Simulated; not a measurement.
# CuSb (zincblende): from the first guess to the electronic structure

Task: find the zero-pressure cell of CuSb (zincblende) and describe its electrons. The cell was built by placing the elements on the sites of a structure type; the runs don't test whether it is the stable form.

Method: DFT r²SCAN, scalar-relativistic, plane waves, PAW (the target; the first runs use scalar-relativistic PBE).

1 further run of the same task is left out (it didn't finish). Runs told in other sessions of the task aren't counted.

### 1 The starting structure

Symmetry: F-43m, No. 216, cubic system. The conventional cell has a = 5.292 Å, b = 5.292 Å, c = 5.292 Å, α = 90.00°, β = 90.00°, γ = 90.00°. Around Cu (site symmetry -43m) lie 4 Sb at 2.29 Å. Sb (site symmetry -43m) is surrounded by 4 Cu at 2.29 Å.

Coordinates:

```
CELL_PARAMETERS angstrom
0.00000 2.64583 2.64583
2.64583 0.00000 2.64583
2.64583 2.64583 0.00000
ATOMIC_POSITIONS crystal
Cu 0.00000 0.00000 0.00000
Sb 0.25000 0.25000 0.25000
```

### 2 At the starting volume (PBE, 6×6×6 mesh)

The input, input.yaml:

```yaml
crystal:
  lattice:
    - [0.0, 2.6458342048, 2.6458342048]
    - [2.6458342048, 0.0, 2.6458342048]
    - [2.6458342048, 2.6458342048, 0.0]
  atoms:
    - { symbol: Cu, position: [0.0, 0.0, 0.0] }
    - { symbol: Sb, position: [0.25, 0.25, 0.25] }
basis:
  ecutwfc: 420
  ecutrho_ratio: 4
kpoints:
  mp_grid: { grid: [6, 6, 6] }
hamiltonian:
  xc: pbe
scf:
  occupations: { method: gaussian, width: 0.05 }
output:
  forces: true
  stress: true
  eigenvalues: true
```

Run with:

```bash
> dft run input.yaml --threads 2 --pin off --max-ram 2662MiB --backend cpu --events-out ev --progress --plain --runs-dir out
```

Output (excerpt; [...] marks lines left out):

```text
Warning: RAYON_NUM_THREADS=2 ignored (pool sized by the plan → 2); use --threads N
[...]
Pseudopotentials: kind: paw
Pseudopotential: Cu, paw, valence charge 19, recommended cutoff 420 eV (normal), Cu.paw
Pseudopotential: Sb, paw, valence charge 15, recommended cutoff 420 eV (normal), Sb.paw
Functional definition: PBE
[...]
Crystal: 2 atoms, lattice volume = 37.044 Å³
Basis set: ecut = 420 eV, 725 PW (Γ), exchange–correlation on 54×54×54 points (8 copies of the dense FFT grid, shifted against one another)
Bands: 21, of which v1, the nominal top of the filled ones, is band 17 counted from 1 (16 counted from 0)
Symmetry: 24 space group operations
Space group: F-43m (ITA 216), of the structure as read, at distance tolerance 3.3e-5 Å
k-points: 16 of 216 (time reversal used)
[...]
SCF iter   1: F=—  HF=-13107.819907 eV  |F-HF|=—  |Δ(HF+E_count)|=         —  Δρ=1.86e-3  dr2=1.35e-3  ethr=1.77e-3  ⟨swp⟩=6.0  Hψ=1524  notcnv=0
[...]
SCF iter   7: F=-13107.820327 eV  HF=-13107.820327 eV  |F-HF|=7.19e-8  |Δ(HF+E_count)|=   6.30e-8  Δρ=1.77e-5  dr2=7.99e-8  ethr=2.94e-10  ⟨swp⟩=4.3  Hψ=1409  notcnv=0
[...]
SCF converged after 7 iterations
Free energy (F): -13107.820327 eV
[...]
E sigma→0 (E₀):  -13107.818503 eV
Entropy (-TS):   -0.003648 eV (-1.824 meV/atom)
Fermi energy:    13.555595 eV
[...]
--- Forces (eV/Å), atoms counted from 1 ---
  atom   1  Cu     0.00000000    -0.00000000    -0.00000000
  atom   2  Sb    -0.00000000     0.00000000     0.00000000
[...]
--- Stress (GPa, compression-positive) ---
       37.687029      -0.000000       0.000000
        0.000000      37.687029      -0.000000
        0.000000      -0.000000      37.687029
  P = ⅓ Tr σ = 37.6870 GPa (376.870 kbar)
--- Band table (eV; the first three rows and the last of 16) ---
  k-point 0: bands = ["-100.2503", "-57.6284", "-57.6284", "-57.6284", "-15.2973", "-15.2973", "-15.2973", "-15.2307", "-15.2307", "1.0257", "8.7188", "8.7188", "8.7188", "9.5736", "9.5736", "17.4147", "17.4147", "17.4147", "19.9371", "19.9371", "19.9371"]
[...]
```

Run time: 0.91 s. Hardware: 2 threads of Arm Neoverse V2, shared host; peak memory 0.3 GiB.

Result: volume 18.522 Å³/atom, pressure 37.69 GPa, no gap.

### 3 Stepping to 20.745 Å³/atom (PBE, 6×6×6 mesh)

input.yaml, as its differences from that of step 2:

```diff
@@ -2,5 +2,5 @@
   lattice:
-    - [0.0, 2.6458342048, 2.6458342048]
-    - [2.6458342048, 0.0, 2.6458342048]
-    - [2.6458342048, 2.6458342048, 0.0]
+    - [0.0, 2.7476957006, 2.7476957006]
+    - [2.7476957006, 0.0, 2.7476957006]
+    - [2.7476957006, 2.7476957006, 0.0]
   atoms:
```

Run with:

```bash
> dft run input.yaml --threads 2 --pin off --max-ram 2662MiB --backend cpu --events-out ev --progress --plain --runs-dir out
```

Output (excerpt; [...] marks lines left out):

```text
Warning: RAYON_NUM_THREADS=2 ignored (pool sized by the plan → 2); use --threads N
[...]
[... 4 set-up lines as earlier in the session ...]
[...]
Crystal: 2 atoms, lattice volume = 41.489 Å³
Basis set: ecut = 420 eV, 869 PW (Γ), exchange–correlation on 54×54×54 points (8 copies of the dense FFT grid, shifted against one another)
Bands: 21, of which v1, the nominal top of the filled ones, is band 17 counted from 1 (16 counted from 0)
[... 1 set-up line as earlier in the session ...]
Space group: F-43m (ITA 216), of the structure as read, at distance tolerance 3.5e-5 Å
k-points: 16 of 216 (time reversal used)
[...]
SCF iter   1: F=—  HF=-13108.571127 eV  |F-HF|=—  |Δ(HF+E_count)|=         —  Δρ=2.31e-3  dr2=1.98e-3  ethr=1.77e-3  ⟨swp⟩=5.8  Hψ=1533  notcnv=0
[...]
SCF iter   8: F=-13108.571464 eV  HF=-13108.571464 eV  |F-HF|=2.93e-10  |Δ(HF+E_count)|=   4.34e-8  Δρ=2.70e-6  dr2=2.59e-9  ethr=2.94e-10  ⟨swp⟩=6.1  Hψ=1258  notcnv=0
[...]
SCF converged after 8 iterations
Free energy (F): -13108.571464 eV
[...]
E sigma→0 (E₀):  -13108.569535 eV
Entropy (-TS):   -0.003857 eV (-1.928 meV/atom)
Fermi energy:    11.590085 eV
[...]
--- Forces (eV/Å), atoms counted from 1 ---
  atom   1  Cu     0.00000000    -0.00000000     0.00000000
  atom   2  Sb    -0.00000000     0.00000000     0.00000000
[...]
--- Stress (GPa, compression-positive) ---
       18.226554      -0.000000       0.000000
       -0.000000      18.226554      -0.000000
        0.000000      -0.000000      18.226554
  P = ⅓ Tr σ = 18.2266 GPa (182.266 kbar)
--- Band table (eV; the first three rows and the last of 16) ---
  k-point 0: bands = ["-101.8201", "-59.1929", "-59.1929", "-59.1929", "-17.1564", "-17.1564", "-17.1564", "-17.1090", "-17.1090", "-0.1578", "7.2712", "7.2712", "7.2712", "8.0411", "8.0411", "14.8637", "14.8637", "14.8637", "17.6292", "17.6832", "17.6832"]
[...]
```

Wall time 0.99 s (2 threads of Arm Neoverse V2, shared host); peak memory 0.3 GiB.

Read off: volume 20.745 Å³/atom, pressure 18.23 GPa, metallic.

### 4 Volume 23.234 Å³/atom (PBE, 6×6×6 mesh)

input.yaml, as its differences from that of step 3:

```diff
@@ -2,5 +2,5 @@
   lattice:
-    - [0.0, 2.7476957006, 2.7476957006]
-    - [2.7476957006, 0.0, 2.7476957006]
-    - [2.7476957006, 2.7476957006, 0.0]
+    - [0.0, 2.8534787438, 2.8534787438]
+    - [2.8534787438, 0.0, 2.8534787438]
+    - [2.8534787438, 2.8534787438, 0.0]
   atoms:
```

Run with:

```bash
> dft run input.yaml --threads 2 --pin off --max-ram 2662MiB --backend cpu --events-out ev --progress --plain --runs-dir out
```

Output (excerpt; [...] marks lines left out):

```text
Warning: RAYON_NUM_THREADS=2 ignored (pool sized by the plan → 2); use --threads N
[...]
[... 4 set-up lines as earlier in the session ...]
[...]
Crystal: 2 atoms, lattice volume = 46.468 Å³
Basis set: ecut = 420 eV, 893 PW (Γ), exchange–correlation on 54×54×54 points (8 copies of the dense FFT grid, shifted against one another)
Bands: 21, of which v1, the nominal top of the filled ones, is band 17 counted from 1 (16 counted from 0)
[... 1 set-up line as earlier in the session ...]
Space group: F-43m (ITA 216), of the structure as read, at distance tolerance 3.6e-5 Å
k-points: 16 of 216 (time reversal used)
[...]
SCF iter   1: F=—  HF=-13108.926813 eV  |F-HF|=—  |Δ(HF+E_count)|=         —  Δρ=1.64e-3  dr2=1.29e-3  ethr=1.77e-3  ⟨swp⟩=5.9  Hψ=1521  notcnv=0
[...]
SCF iter   8: F=-13108.926506 eV  HF=-13108.926506 eV  |F-HF|=1.24e-9  |Δ(HF+E_count)|=   2.00e-9  Δρ=7.92e-6  dr2=1.43e-8  ethr=2.94e-10  ⟨swp⟩=6.2  Hψ=1340  notcnv=0
[...]
SCF converged after 8 iterations
Free energy (F): -13108.926506 eV
[...]
E sigma→0 (E₀):  -13108.924512 eV
Entropy (-TS):   -0.003988 eV (-1.994 meV/atom)
Fermi energy:    9.834122 eV
[...]
--- Forces (eV/Å), atoms counted from 1 ---
  atom   1  Cu     0.00000000    -0.00000000     0.00000000
  atom   2  Sb    -0.00000000     0.00000000     0.00000000
[...]
--- Stress (GPa, compression-positive) ---
        5.831568       0.000000      -0.000000
       -0.000000       5.831568      -0.000000
        0.000000      -0.000000       5.831568
  P = ⅓ Tr σ = 5.8316 GPa (58.316 kbar)
--- Band table (eV; the first three rows and the last of 16) ---
  k-point 0: bands = ["-103.2298", "-60.6008", "-60.6008", "-60.6008", "-18.8504", "-18.8504", "-18.8504", "-18.8176", "-18.8176", "-1.2246", "5.9713", "5.9713", "5.9713", "6.6605", "6.6605", "12.5964", "12.5964", "12.5964", "14.8517", "15.6769", "15.6769"]
[...]
```

Run time: 1 s. Hardware: 2 threads of Arm Neoverse V2, shared host; peak memory 0.31 GiB.

Read off: volume 23.234 Å³/atom, pressure 5.83 GPa, a metal on this mesh.

### 5 Next volume: 25.255 Å³/atom (PBE, 6×6×6 mesh)

input.yaml, as its differences from that of step 4:

```diff
@@ -2,5 +2,5 @@
   lattice:
-    - [0.0, 2.8534787438, 2.8534787438]
-    - [2.8534787438, 0.0, 2.8534787438]
-    - [2.8534787438, 2.8534787438, 0.0]
+    - [0.0, 2.9339410379, 2.9339410379]
+    - [2.9339410379, 0.0, 2.9339410379]
+    - [2.9339410379, 2.9339410379, 0.0]
   atoms:
```

Run with:

```bash
> dft run input.yaml --threads 2 --pin off --max-ram 2662MiB --backend cpu --events-out ev --progress --plain --runs-dir out
```

Output (excerpt; [...] marks lines left out):

```text
Warning: RAYON_NUM_THREADS=2 ignored (pool sized by the plan → 2); use --threads N
[...]
[... 4 set-up lines as earlier in the session ...]
[...]
Crystal: 2 atoms, lattice volume = 50.511 Å³
Basis set: ecut = 420 eV, 965 PW (Γ), exchange–correlation on 60×60×60 points (8 copies of the dense FFT grid, shifted against one another)
Bands: 21, of which v1, the nominal top of the filled ones, is band 17 counted from 1 (16 counted from 0)
[... 1 set-up line as earlier in the session ...]
Space group: F-43m (ITA 216), of the structure as read, at distance tolerance 3.7e-5 Å
k-points: 16 of 216 (time reversal used)
[...]
SCF iter   1: F=—  HF=-13108.993639 eV  |F-HF|=—  |Δ(HF+E_count)|=         —  Δρ=1.24e-3  dr2=1.05e-3  ethr=1.77e-3  ⟨swp⟩=5.8  Hψ=1514  notcnv=0
[...]
SCF iter   8: F=-13108.993115 eV  HF=-13108.993115 eV  |F-HF|=2.30e-9  |Δ(HF+E_count)|=   1.99e-8  Δρ=7.08e-6  dr2=3.01e-8  ethr=2.94e-10  ⟨swp⟩=6.1  Hψ=1273  notcnv=0
[...]
SCF converged after 8 iterations
Free energy (F): -13108.993115 eV
[...]
E sigma→0 (E₀):  -13108.991107 eV
Entropy (-TS):   -0.004016 eV (-2.008 meV/atom)
Fermi energy:    8.661257 eV
[...]
--- Forces (eV/Å), atoms counted from 1 ---
  atom   1  Cu     0.00000000    -0.00000000    -0.00000000
  atom   2  Sb    -0.00000000    -0.00000000     0.00000000
[...]
--- Stress (GPa, compression-positive) ---
       -0.090899       0.000000       0.000000
       -0.000000      -0.090899      -0.000000
        0.000000      -0.000000      -0.090899
  P = ⅓ Tr σ = -0.0909 GPa (-0.909 kbar)
--- Band table (eV; the first three rows and the last of 16) ---
  k-point 0: bands = ["-104.1740", "-61.5453", "-61.5453", "-61.5453", "-19.9978", "-19.9978", "-19.9978", "-19.9734", "-19.9734", "-1.9454", "5.0997", "5.0997", "5.0997", "5.7321", "5.7321", "11.0913", "11.0913", "11.0913", "12.9729", "14.3418", "14.3418"]
[...]
```

Run time: 1 s. Hardware: 2 threads of Arm Neoverse V2, shared host; peak memory 0.31 GiB.

Result: volume 25.255 Å³/atom, pressure -0.09 GPa, a metal on this mesh.

### 6 First run at r²SCAN

input.yaml, as its differences from that of step 5:

```diff
@@ -9,8 +9,8 @@
 basis:
-  ecutwfc: 420
+  ecutwfc: 500
   ecutrho_ratio: 4
 kpoints:
-  mp_grid: { grid: [6, 6, 6] }
+  mp_grid: { grid: [10, 10, 10] }
 hamiltonian:
-  xc: pbe
+  xc: r2scan
 scf:
```

Run with:

```bash
> dft run input.yaml --threads 2 --pin off --max-ram 2662MiB --backend cpu --events-out ev --progress --plain --runs-dir out
```

Output (excerpt; [...] marks lines left out):

```text
Warning: RAYON_NUM_THREADS=2 ignored (pool sized by the plan → 2); use --threads N
[...]
[... 1 set-up line as earlier in the session ...]
Pseudopotential: Cu, paw, valence charge 19, recommended cutoff 500 eV (meta_gga), Cu.paw
Pseudopotential: Sb, paw, valence charge 15, recommended cutoff 500 eV (meta_gga), Sb.paw
Functional definition: r2SCAN
[...]
Crystal: 2 atoms, lattice volume = 50.511 Å³
Basis set: ecut = 500 eV, 1243 PW (Γ), exchange–correlation on 128×128×128 points (64 copies of the dense FFT grid, shifted against one another)
Bands: 21, of which v1, the nominal top of the filled ones, is band 17 counted from 1 (16 counted from 0)
[... 2 set-up lines as earlier in the session ...]
k-points: 47 of 1000 (time reversal used)
[...]
SCF iter   1: F=—  HF=-13129.693596 eV  |F-HF|=—  |Δ(HF+E_count)|=         —  Δρ=2.24e-2  dr2=1.62e-1  dr2_τ=2.34e-3  ethr=1.77e-3  ⟨swp⟩=5.8  Hψ=4433  notcnv=0
[...]
SCF iter   8: F=-13129.673796 eV  HF=-13129.673796 eV  |F-HF|=2.25e-8  |Δ(HF+E_count)|=   1.88e-7  Δρ=8.17e-6  dr2=2.70e-8  dr2_τ=1.89e-10  ethr=2.94e-10  ⟨swp⟩=7.3  Hψ=4612  notcnv=0
[...]
SCF converged after 8 iterations
Free energy (F): -13129.673796 eV
[...]
E sigma→0 (E₀):  -13129.672818 eV
Entropy (-TS):   -0.001956 eV (-0.978 meV/atom)
Fermi energy:    8.353537 eV
[...]
--- Forces (eV/Å), atoms counted from 1 ---
  atom   1  Cu     0.00000000    -0.00000000     0.00000000
  atom   2  Sb    -0.00000000     0.00000000    -0.00000000
[...]
--- Stress (GPa, compression-positive) ---
       -2.096718       0.000000      -0.000000
       -0.000000      -2.096718      -0.000000
        0.000000      -0.000000      -2.096718
  P = ⅓ Tr σ = -2.0967 GPa (-20.967 kbar)
--- Band table (eV; the first three rows and the last of 47) ---
  k-point 0: bands = ["-108.2068", "-64.0271", "-64.0271", "-64.0271", "-20.9381", "-20.9381", "-20.9381", "-20.9092", "-20.9092", "-2.5397", "4.7941", "4.7941", "4.7941", "5.4377", "5.4377", "11.0027", "11.0027", "11.0027", "13.4370", "14.4604", "14.4604"]
[...]
```

It took 6.6 s on 2 threads of Arm Neoverse V2, shared host; peak memory 0.52 GiB.

Read off: volume 25.255 Å³/atom, pressure -2.10 GPa, metallic.

### 7 Volume 24.902 Å³/atom

input.yaml, as its differences from that of step 6:

```diff
@@ -2,5 +2,5 @@
   lattice:
-    - [0.0, 2.9339410379, 2.9339410379]
-    - [2.9339410379, 0.0, 2.9339410379]
-    - [2.9339410379, 2.9339410379, 0.0]
+    - [0.0, 2.9202065143, 2.9202065143]
+    - [2.9202065143, 0.0, 2.9202065143]
+    - [2.9202065143, 2.9202065143, 0.0]
   atoms:
```

Run with:

```bash
> dft run input.yaml --threads 2 --pin off --max-ram 2662MiB --backend cpu --events-out ev --progress --plain --runs-dir out
```

Output (excerpt; [...] marks lines left out):

```text
Warning: RAYON_NUM_THREADS=2 ignored (pool sized by the plan → 2); use --threads N
[...]
[... 4 set-up lines as earlier in the session ...]
[...]
Crystal: 2 atoms, lattice volume = 49.805 Å³
Basis set: ecut = 500 eV, 1243 PW (Γ), exchange–correlation on 128×128×128 points (64 copies of the dense FFT grid, shifted against one another)
Bands: 21, of which v1, the nominal top of the filled ones, is band 17 counted from 1 (16 counted from 0)
[... 2 set-up lines as earlier in the session ...]
k-points: 47 of 1000 (time reversal used)
[...]
SCF iter   1: F=—  HF=-13129.700264 eV  |F-HF|=—  |Δ(HF+E_count)|=         —  Δρ=2.23e-2  dr2=1.57e-1  dr2_τ=2.36e-3  ethr=1.77e-3  ⟨swp⟩=5.7  Hψ=4424  notcnv=0
[...]
SCF iter   8: F=-13129.681276 eV  HF=-13129.681276 eV  |F-HF|=1.49e-8  |Δ(HF+E_count)|=   7.96e-8  Δρ=7.12e-6  dr2=1.87e-8  dr2_τ=9.24e-11  ethr=2.94e-10  ⟨swp⟩=7.2  Hψ=4609  notcnv=0
[...]
SCF converged after 8 iterations
Free energy (F): -13129.681276 eV
[...]
E sigma→0 (E₀):  -13129.680338 eV
Entropy (-TS):   -0.001876 eV (-0.938 meV/atom)
Fermi energy:    8.545390 eV
[...]
--- Forces (eV/Å), atoms counted from 1 ---
  atom   1  Cu     0.00000000    -0.00000000    -0.00000000
  atom   2  Sb    -0.00000000    -0.00000000     0.00000000
[...]
--- Stress (GPa, compression-positive) ---
       -1.286854       0.000000      -0.000000
        0.000000      -1.286854      -0.000000
        0.000000      -0.000000      -1.286854
  P = ⅓ Tr σ = -1.2869 GPa (-12.869 kbar)
--- Band table (eV; the first three rows and the last of 47) ---
  k-point 0: bands = ["-108.0536", "-63.8736", "-63.8736", "-63.8736", "-20.7508", "-20.7508", "-20.7508", "-20.7205", "-20.7205", "-2.4244", "4.9351", "4.9351", "4.9351", "5.5885", "5.5885", "11.2508", "11.2508", "11.2508", "13.7511", "14.6764", "14.6764"]
[...]
```

Wall time 6.4 s (2 threads of Arm Neoverse V2, shared host); peak memory 0.52 GiB.

In short: volume 24.902 Å³/atom, pressure -1.29 GPa, a metal on this mesh.

### 8 Stepping to 24.393 Å³/atom

input.yaml, as its differences from that of step 7:

```diff
@@ -2,5 +2,5 @@
   lattice:
-    - [0.0, 2.9202065143, 2.9202065143]
-    - [2.9202065143, 0.0, 2.9202065143]
-    - [2.9202065143, 2.9202065143, 0.0]
+    - [0.0, 2.9001448414, 2.9001448414]
+    - [2.9001448414, 0.0, 2.9001448414]
+    - [2.9001448414, 2.9001448414, 0.0]
   atoms:
```

Run with:

```bash
> dft run input.yaml --threads 2 --pin off --max-ram 2662MiB --backend cpu --events-out ev --progress --plain --runs-dir out
```

Output (excerpt; [...] marks lines left out):

```text
Warning: RAYON_NUM_THREADS=2 ignored (pool sized by the plan → 2); use --threads N
[...]
[... 4 set-up lines as earlier in the session ...]
[...]
Crystal: 2 atoms, lattice volume = 48.785 Å³
Basis set: ecut = 500 eV, 1243 PW (Γ), exchange–correlation on 120×120×120 points (64 copies of the dense FFT grid, shifted against one another)
Bands: 21, of which v1, the nominal top of the filled ones, is band 17 counted from 1 (16 counted from 0)
[... 2 set-up lines as earlier in the session ...]
k-points: 47 of 1000 (time reversal used)
[...]
SCF iter   1: F=—  HF=-13129.703030 eV  |F-HF|=—  |Δ(HF+E_count)|=         —  Δρ=2.20e-2  dr2=1.50e-1  dr2_τ=2.41e-3  ethr=1.77e-3  ⟨swp⟩=5.7  Hψ=4422  notcnv=0
[...]
SCF iter   7: F=-13129.685427 eV  HF=-13129.685427 eV  |F-HF|=3.85e-8  |Δ(HF+E_count)|=   5.54e-7  Δρ=9.24e-6  dr2=3.96e-8  dr2_τ=1.41e-9  ethr=2.94e-10  ⟨swp⟩=6.8  Hψ=5345  notcnv=0
[...]
SCF converged after 7 iterations
Free energy (F): -13129.685427 eV
[...]
E sigma→0 (E₀):  -13129.684560 eV
Entropy (-TS):   -0.001734 eV (-0.867 meV/atom)
Fermi energy:    8.832561 eV
[...]
--- Forces (eV/Å), atoms counted from 1 ---
  atom   1  Cu     0.00000000    -0.00000000     0.00000000
  atom   2  Sb    -0.00000000     0.00000000    -0.00000000
[...]
--- Stress (GPa, compression-positive) ---
        0.007794       0.000000       0.000000
       -0.000000       0.007794      -0.000000
        0.000000      -0.000000       0.007794
  P = ⅓ Tr σ = 0.0078 GPa (0.078 kbar)
--- Band table (eV; the first three rows and the last of 47) ---
  k-point 0: bands = ["-107.8246", "-63.6443", "-63.6443", "-63.6443", "-20.4713", "-20.4713", "-20.4713", "-20.4388", "-20.4388", "-2.2526", "5.1456", "5.1456", "5.1456", "5.8137", "5.8137", "11.6222", "11.6222", "11.6222", "14.2202", "14.9996", "14.9996"]
[...]
```

Wall time 6.1 s (2 threads of Arm Neoverse V2, shared host); peak memory 0.49 GiB.

This gives: volume 24.393 Å³/atom, pressure 0.01 GPa, metallic.

### 9 Pressure against volume so far

| step | level | mesh | relaxed | volume (Å³/atom) | pressure (GPa) |
| --- | --- | --- | --- | --- | --- |
| 2 | PBE | 6×6×6 | nothing | 18.522 | 37.69 |
| 3 | PBE | 6×6×6 | nothing | 20.745 | 18.23 |
| 4 | PBE | 6×6×6 | nothing | 23.234 | 5.83 |
| 5 | PBE | 6×6×6 | nothing | 25.255 | -0.09 |
| 6 | r²SCAN | 10×10×10 | nothing | 25.255 | -2.10 |
| 7 | r²SCAN | 10×10×10 | nothing | 24.902 | -1.29 |
| 8 | r²SCAN | 10×10×10 | nothing | 24.393 | 0.01 |

The cell before and after:

| cell as typed | before | after | change |
| --- | --- | --- | --- |
| a (Å) | 3.742 | 4.101 | +9.6 % |
| b (Å) | 3.742 | 4.101 | +9.6 % |
| c (Å) | 3.742 | 4.101 | +9.6 % |
| volume (Å³/atom) | 18.522 | 24.393 | +31.7 % |
| shortest distance (Å) | 2.291 | 2.512 | +9.6 % |
| space group | F-43m | F-43m | same |

[end of part 1 of 2]
